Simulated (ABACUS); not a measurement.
# RaF2 (P1) in ABACUS: convergence with scf thr

Aim: find how far scf thr must go before the results for RaF2 settle, at PBE. This setting moves, with any that are tied to it; all else stays.

Program: ABACUS 3.10.1. These are calculated values, not measurements. Logs are shortened: lines on timing, memory, paths and dates and some standing lists are left out, and cuts for length are marked.

## Step 1: The cell of the first run

The typed cell holds 3 atoms: a = 4.503 Å, b = 4.503 Å, c = 4.503 Å, α = 60.00°, β = 60.00°, γ = 60.00°.

The cell isn't the ideal one: atoms moved at random.

## Step 2: With scf thr 0.01

Contents of INPUT:

```
INPUT_PARAMETERS
suffix              RaF2
calculation         scf
basis_type          lcao
pseudo_dir          ./
orbital_dir         ./
symmetry            1
dft_functional      pbe
ecutwfc             100
pseudo_rcut         7
nspin               1
nbands              21
ks_solver           scalapack_gvx
smearing_method     mp
smearing_sigma      0.00734986
scf_thr             0.01
scf_nmax            100
mixing_type         broyden
mixing_beta         0.7
cal_force           1
cal_stress          1
out_mul             1
```

Contents of STRU:

```
ATOMIC_SPECIES
Ra 226.0254 Ra.upf
F 18.9984 F.upf

NUMERICAL_ORBITAL
Ra_confined-atom_9au_4s3p3d1f.orb
F_confined-atom_6au_3s3p2d1f.orb

LATTICE_CONSTANT
1.8897261246

LATTICE_VECTORS
0.0000000000 3.1840000000 3.1840000000
3.1840000000 0.0000000000 3.1840000000
3.1840000000 3.1840000000 0.0000000000

ATOMIC_POSITIONS
Direct

Ra
0.0
1
-0.0105300000 -0.0070970000 0.0220790000 1 1 1

F
0.0
2
0.7473260000 0.7511990000 0.7373940000 1 1 1
0.2587530000 0.2528970000 0.2526920000 1 1 1
```

Contents of KPT:

```
K_POINTS
0
Gamma
5 5 5 0 0 0
```

Potentials or basis: PseudoDojo NC SR 0.4.1 PBE standard, unnamed-code NC actinides, TZDP LCAO (the cutoffs set its grid).

Launch:

```bash
$ OMP_NUM_THREADS=1 mpirun -np 4 abacus > log
```

It took 20 s on 4 MPI ranks of Intel Xeon Platinum 8259CL at 2.50GHz (Skylake/Cascade Lake), shared host; peak memory 0.64 GiB.

What came out:

```yaml
Free_energy: -5203.0868 eV
Pressure: 2.6 GPa
Largest_force: 0.338 eV/Å
Band_gap_on_the_k_mesh: 5.90 eV, indirect (least direct gap 5.99 eV)
Mulliken_charges: Ra +1.21; F -0.61 e
```

## Step 3: With scf thr 0.001

Edit INPUT of step 2 so:

```diff
@@ -15,3 +15,3 @@
 smearing_sigma      0.00734986
-scf_thr             0.01
+scf_thr             0.001
 scf_nmax            100
```

STRU is that of step 2.

KPT is that of step 2.

Potentials or basis: PseudoDojo NC SR 0.4.1 PBE standard, unnamed-code NC actinides, TZDP LCAO (the cutoffs set its grid).

Launch:

```bash
$ OMP_NUM_THREADS=1 mpirun -np 4 abacus > log
```

Run time: 22 s. Hardware: 4 MPI ranks of Intel Xeon Platinum 8259CL at 2.50GHz (Skylake/Cascade Lake), shared host; peak memory 0.64 GiB.

Results:

```
Free energy            : -5203.0978 eV
Pressure               : 2.4 GPa
Largest force          : 0.398 eV/Å
Band gap on the k mesh : 6.04 eV, indirect (least direct gap 6.13 eV)
Mulliken charges       : Ra +1.24; F -0.62 e
```

## Step 4: With scf thr 0.0001

Edit INPUT of step 3 so:

```diff
@@ -15,3 +15,3 @@
 smearing_sigma      0.00734986
-scf_thr             0.001
+scf_thr             0.0001
 scf_nmax            100
```

STRU is that of step 3.

KPT is that of step 3.

Launch:

```bash
$ OMP_NUM_THREADS=1 mpirun -np 4 abacus > log
```

Run time: 30 s. Hardware: 4 MPI ranks of Intel Xeon Platinum 8259CL at 2.50GHz (Skylake/Cascade Lake), shared host; peak memory 0.68 GiB.

Results:

```yaml
Free_energy: -5203.0979 eV
Pressure: 2.5 GPa
Largest_force: 0.420 eV/Å
Band_gap_on_the_k_mesh: 6.06 eV, indirect (least direct gap 6.15 eV)
Mulliken_charges: Ra +1.25; F -0.62 e
```

## Step 5: With scf thr 1e-05

Edit INPUT of step 4 so:

```diff
@@ -15,3 +15,3 @@
 smearing_sigma      0.00734986
-scf_thr             0.0001
+scf_thr             1e-05
 scf_nmax            100
```

STRU is that of step 4.

KPT is that of step 4.

Launch:

```bash
$ OMP_NUM_THREADS=1 mpirun -np 4 abacus > log
```

It took 38 s on 4 MPI ranks of Intel Xeon Platinum 8259CL at 2.50GHz (Skylake/Cascade Lake), shared host; peak memory 0.68 GiB.

What came out:

```
Free energy            : -5203.0979 eV
Pressure               : 2.5 GPa
Largest force          : 0.421 eV/Å
Band gap on the k mesh : 6.06 eV, indirect (least direct gap 6.15 eV)
Mulliken charges       : Ra +1.25; F -0.62 e
```

## Step 6: With scf thr 1e-06

Edit INPUT of step 5 so:

```diff
@@ -15,3 +15,3 @@
 smearing_sigma      0.00734986
-scf_thr             1e-05
+scf_thr             1e-06
 scf_nmax            100
```

STRU is that of step 5.

KPT is that of step 5.

Potentials or basis: PseudoDojo NC SR 0.4.1 PBE standard, unnamed-code NC actinides, TZDP LCAO (the cutoffs set its grid).

Launch:

```bash
$ OMP_NUM_THREADS=1 mpirun -np 4 abacus > log
```

Wall time 41 s (4 MPI ranks of Intel Xeon Platinum 8259CL at 2.50GHz (Skylake/Cascade Lake), shared host); peak memory 0.68 GiB.

Results (log left out):

- Free energy: -5203.0979 eV
- Pressure: 2.5 GPa
- Largest force: 0.420 eV/Å
- Band gap on the k mesh: 6.06 eV, indirect (least direct gap 6.15 eV)
- Mulliken charges: Ra +1.25; F -0.62 e

## Step 7: With scf thr 1e-07

Edit INPUT of step 6 so:

```diff
@@ -15,3 +15,3 @@
 smearing_sigma      0.00734986
-scf_thr             1e-06
+scf_thr             1e-07
 scf_nmax            100
```

STRU is that of step 6.

KPT is that of step 6.

Launch:

```bash
$ OMP_NUM_THREADS=1 mpirun -np 4 abacus > log
```

Run time: 50 s. Hardware: 4 MPI ranks of Intel Xeon Platinum 8259CL at 2.50GHz (Skylake/Cascade Lake), shared host; peak memory 0.68 GiB.

It converged, with:

```
Free energy            : -5203.0979 eV
Pressure               : 2.5 GPa
Largest force          : 0.420 eV/Å
Band gap on the k mesh : 6.06 eV, indirect (least direct gap 6.15 eV)
Mulliken charges       : Ra +1.25; F -0.62 e
```

## Step 8: With scf thr 1e-08

Edit INPUT of step 7 so:

```diff
@@ -15,3 +15,3 @@
 smearing_sigma      0.00734986
-scf_thr             1e-07
+scf_thr             1e-08
 scf_nmax            100
```

STRU is that of step 7.

KPT is that of step 7.

Launch:

```bash
$ OMP_NUM_THREADS=1 mpirun -np 4 abacus > log
```

Wall time 49 s (4 MPI ranks of Intel Xeon Platinum 8259CL at 2.50GHz (Skylake/Cascade Lake), shared host); peak memory 0.68 GiB.

Results (log left out):

| Item | Value |
| --- | --- |
| Free energy | -5203.0979 eV |
| Pressure | 2.5 GPa |
| Largest force | 0.420 eV/Å |
| Band gap on the k mesh | 6.06 eV, indirect (least direct gap 6.15 eV) |
| Mulliken charges | Ra +1.25; F -0.62 e |

## Step 9: With scf thr 1e-10

Edit INPUT of step 8 so:

```diff
@@ -15,3 +15,3 @@
 smearing_sigma      0.00734986
-scf_thr             1e-08
+scf_thr             1e-10
 scf_nmax            100
```

STRU is that of step 8.

KPT is that of step 8.

Potentials or basis: PseudoDojo NC SR 0.4.1 PBE standard, unnamed-code NC actinides, TZDP LCAO (the cutoffs set its grid).

Launch:

```bash
$ OMP_NUM_THREADS=1 mpirun -np 4 abacus > log
```

running log:

```text
[... set-up lines left out ...]
 LCAO ALGORITHM --------------- ION=   1  ELEC=   1--------------------------------

 Density error is 0.0734566946993
----------------------------------------------------------
     Energy           Rydberg                 eV
----------------------------------------------------------
 E_KohnSham     -382.2288734804      -5200.4906194541
 E_Harris       -378.5115389195      -5149.9136880542
 E_Fermi        0.6016906255         8.1864209403
----------------------------------------------------------

 LCAO ALGORITHM --------------- ION=   1  ELEC=   2--------------------------------

 Density error is 0.0567096549114
----------------------------------------------------------
     Energy           Rydberg                 eV
----------------------------------------------------------
 E_KohnSham     -382.3743778945      -5202.4703085704
 E_Harris       -385.9953137086      -5251.7356677350
 E_Fermi        0.6217419878         8.4592337203
----------------------------------------------------------
[... 124 lines left out ...]
 Density error is 1.82677108563e-10
----------------------------------------------------------
     Energy           Rydberg                 eV
----------------------------------------------------------
 E_KohnSham     -382.4205052147      -5203.0979029582
 E_Harris       -382.4205052172      -5203.0979029922
 E_Fermi        0.6074501025         8.2647826442
----------------------------------------------------------

 LCAO ALGORITHM --------------- ION=   1  ELEC=  15--------------------------------

 Density error is 5.38444389978e-11
----------------------------------------------------------
     Energy           Rydberg                 eV
----------------------------------------------------------
 E_KohnSham     -382.4205052147      -5203.0979029582
 E_KS(sigma->0) -382.4205052147      -5203.0979029582
 E_Harris       -382.4205052131      -5203.0979029373
 E_band         -42.8936848847       -583.5985226488
 E_one_elec     -186.9644516613      -2543.7818660394
 E_Hartree      100.9718024667       1373.7918508770
 E_xc           -60.6551405437       -825.2555243853
 E_Ewald        -235.7727154763      -3207.8523634104
 E_entropy(-TS) 0.0000000000         0.0000000000
 E_descf        0.0000000000         0.0000000000
 E_exx          0.0000000000         0.0000000000
 E_Fermi        0.6074501024         8.2647826434
----------------------------------------------------------

 charge density convergence is achieved
 final etot is -5203.097903 eV
 EFERMI = 8.2647826434 eV

 STATE ENERGY(eV) AND OCCUPATIONS    NSPIN == 1
 1/63 kpoint (Cartesian) = 0.0000 0.0000 0.0000 (1840 pws)
       1       -53.5187      0.0160000
       2       -53.5171      0.0160000
       3       -53.5161      0.0160000
       4       -53.5069      0.0160000
       5       -53.5063      0.0160000
       6       -19.6629      0.0160000
[... 13 lines left out ...]
      20        14.9790   -4.19386e-88
      21        16.9196   -5.40598e-88
[... 93 lines left out ...]
 6/63 kpoint (Cartesian) = -0.031407 0.031407 0.094221 (1823 pws)
       1       -53.5186      0.0320000
       2       -53.5171      0.0320000
       3       -53.5160      0.0320000
       4       -53.5068      0.0320000
       5       -53.5063      0.0320000
       6       -19.5627      0.0320000
[... 13 lines left out ...]
      20        15.4264   -8.94658e-88
      21        15.5845   -9.14410e-88

[... levels at 57 further k points ...]

 correction force for each atom along direction 1 is -3.01681e-06
 correction force for each atom along direction 2 is -2.82012e-07
 correction force for each atom along direction 3 is 1.16739e-06
------------------------------------------------------------------------------------------
 TOTAL-FORCE (eV/Angstrom)
------------------------------------------------------------------------------------------
                       Ra1        -0.2353977167        -0.1667034511         0.3057810760
                        F1         0.2338439178         0.2678972613        -0.0998444132
                        F2         0.0015537989        -0.1011938103        -0.2059366628
------------------------------------------------------------------------------------------

----------------------------------------------------------------
 TOTAL-STRESS (KBAR)
----------------------------------------------------------------
        24.7115534605        -1.8505346839        -7.7292824379
        -1.8505346839        24.9868097886        -4.9864832562
        -7.7292824379        -4.9864832562        24.4900234172
----------------------------------------------------------------
 TOTAL-PRESSURE: 24.729462 KBAR

 --------------------------------------------
 !FINAL_ETOT_IS -5203.0979029581822033 eV
 --------------------------------------------
```

mulliken.txt:

```text
 0
CALCULATE THE MULLIkEN ANALYSIS FOR EACH ATOM
 Total charge:	34
Decomposed Mulliken populations
0                             Zeta of Ra              Spin 1
s                                      0              2.0028
s                                      1              0.1315
s                                      2              0.0072
s                                      3             -0.0094
SUM OVER M+Zeta                                       2.1322
[... 143 lines left out ...]
SUM OVER M+Zeta+L                                     7.6240

Total Charge on atom:                  F              7.6240
```

Wall time 58 s (4 MPI ranks of Intel Xeon Platinum 8259CL at 2.50GHz (Skylake/Cascade Lake), shared host); peak memory 0.72 GiB.

What came out:

* Free energy: -5203.0979 eV
* Pressure: 2.5 GPa
* Largest force: 0.420 eV/Å
* Band gap on the k mesh: 6.06 eV, indirect (least direct gap 6.15 eV)
* Mulliken charges: Ra +1.25; F -0.62 e

## Step 10: The series at a glance

| scf thr | energy less the tightest run, at zero smearing (meV/atom) | pressure (GPa) | largest force (eV/Å) | gap on the mesh (eV) | SCF cycles | CPU time (s) |
| --- | --- | --- | --- | --- | --- | --- |
| 0.01 | 3.72 | 2.65 | 0.338 | 5.895 | 4 | 71 |
| 0.001 | 0.02 | 2.44 | 0.398 | 6.038 | 5 | 78 |
| 0.0001 | 0.00 | 2.48 | 0.420 | 6.055 | 7 | 110 |
| 1e-05 | 0.00 | 2.47 | 0.421 | 6.058 | 9 | 140 |
| 1e-06 | 0.00 | 2.47 | 0.420 | 6.058 | 10 | 140 |
| 1e-07 | 0.00 | 2.47 | 0.420 | 6.058 | 12 | 180 |
| 1e-08 | 0.00 | 2.47 | 0.420 | 6.058 | 12 | 180 |
| 1e-10 | 0.00 | 2.47 | 0.420 | 6.058 | 15 | 210 |

Against the tightest run, the energy stays within 1 meV/atom from 0.001 on; the pressure stays within 0.1 GPa from 0.001 on; the largest force stays within 0.005 eV/Å from 0.0001 on; the gap on the mesh stays within 0.01 eV from 0.0001 on. The tightest run that finished is the yardstick and may itself not be fully converged.

Caveats: the atomic orbitals were generated for these runs and aren't a published set; spin-orbit coupling is left out, which moves the levels of the heavy elements; an odd mesh through Γ misses points on the zone boundary, where band edges often lie; the basis of atomic orbitals isn't converged, which shifts pressures, moduli and gaps.
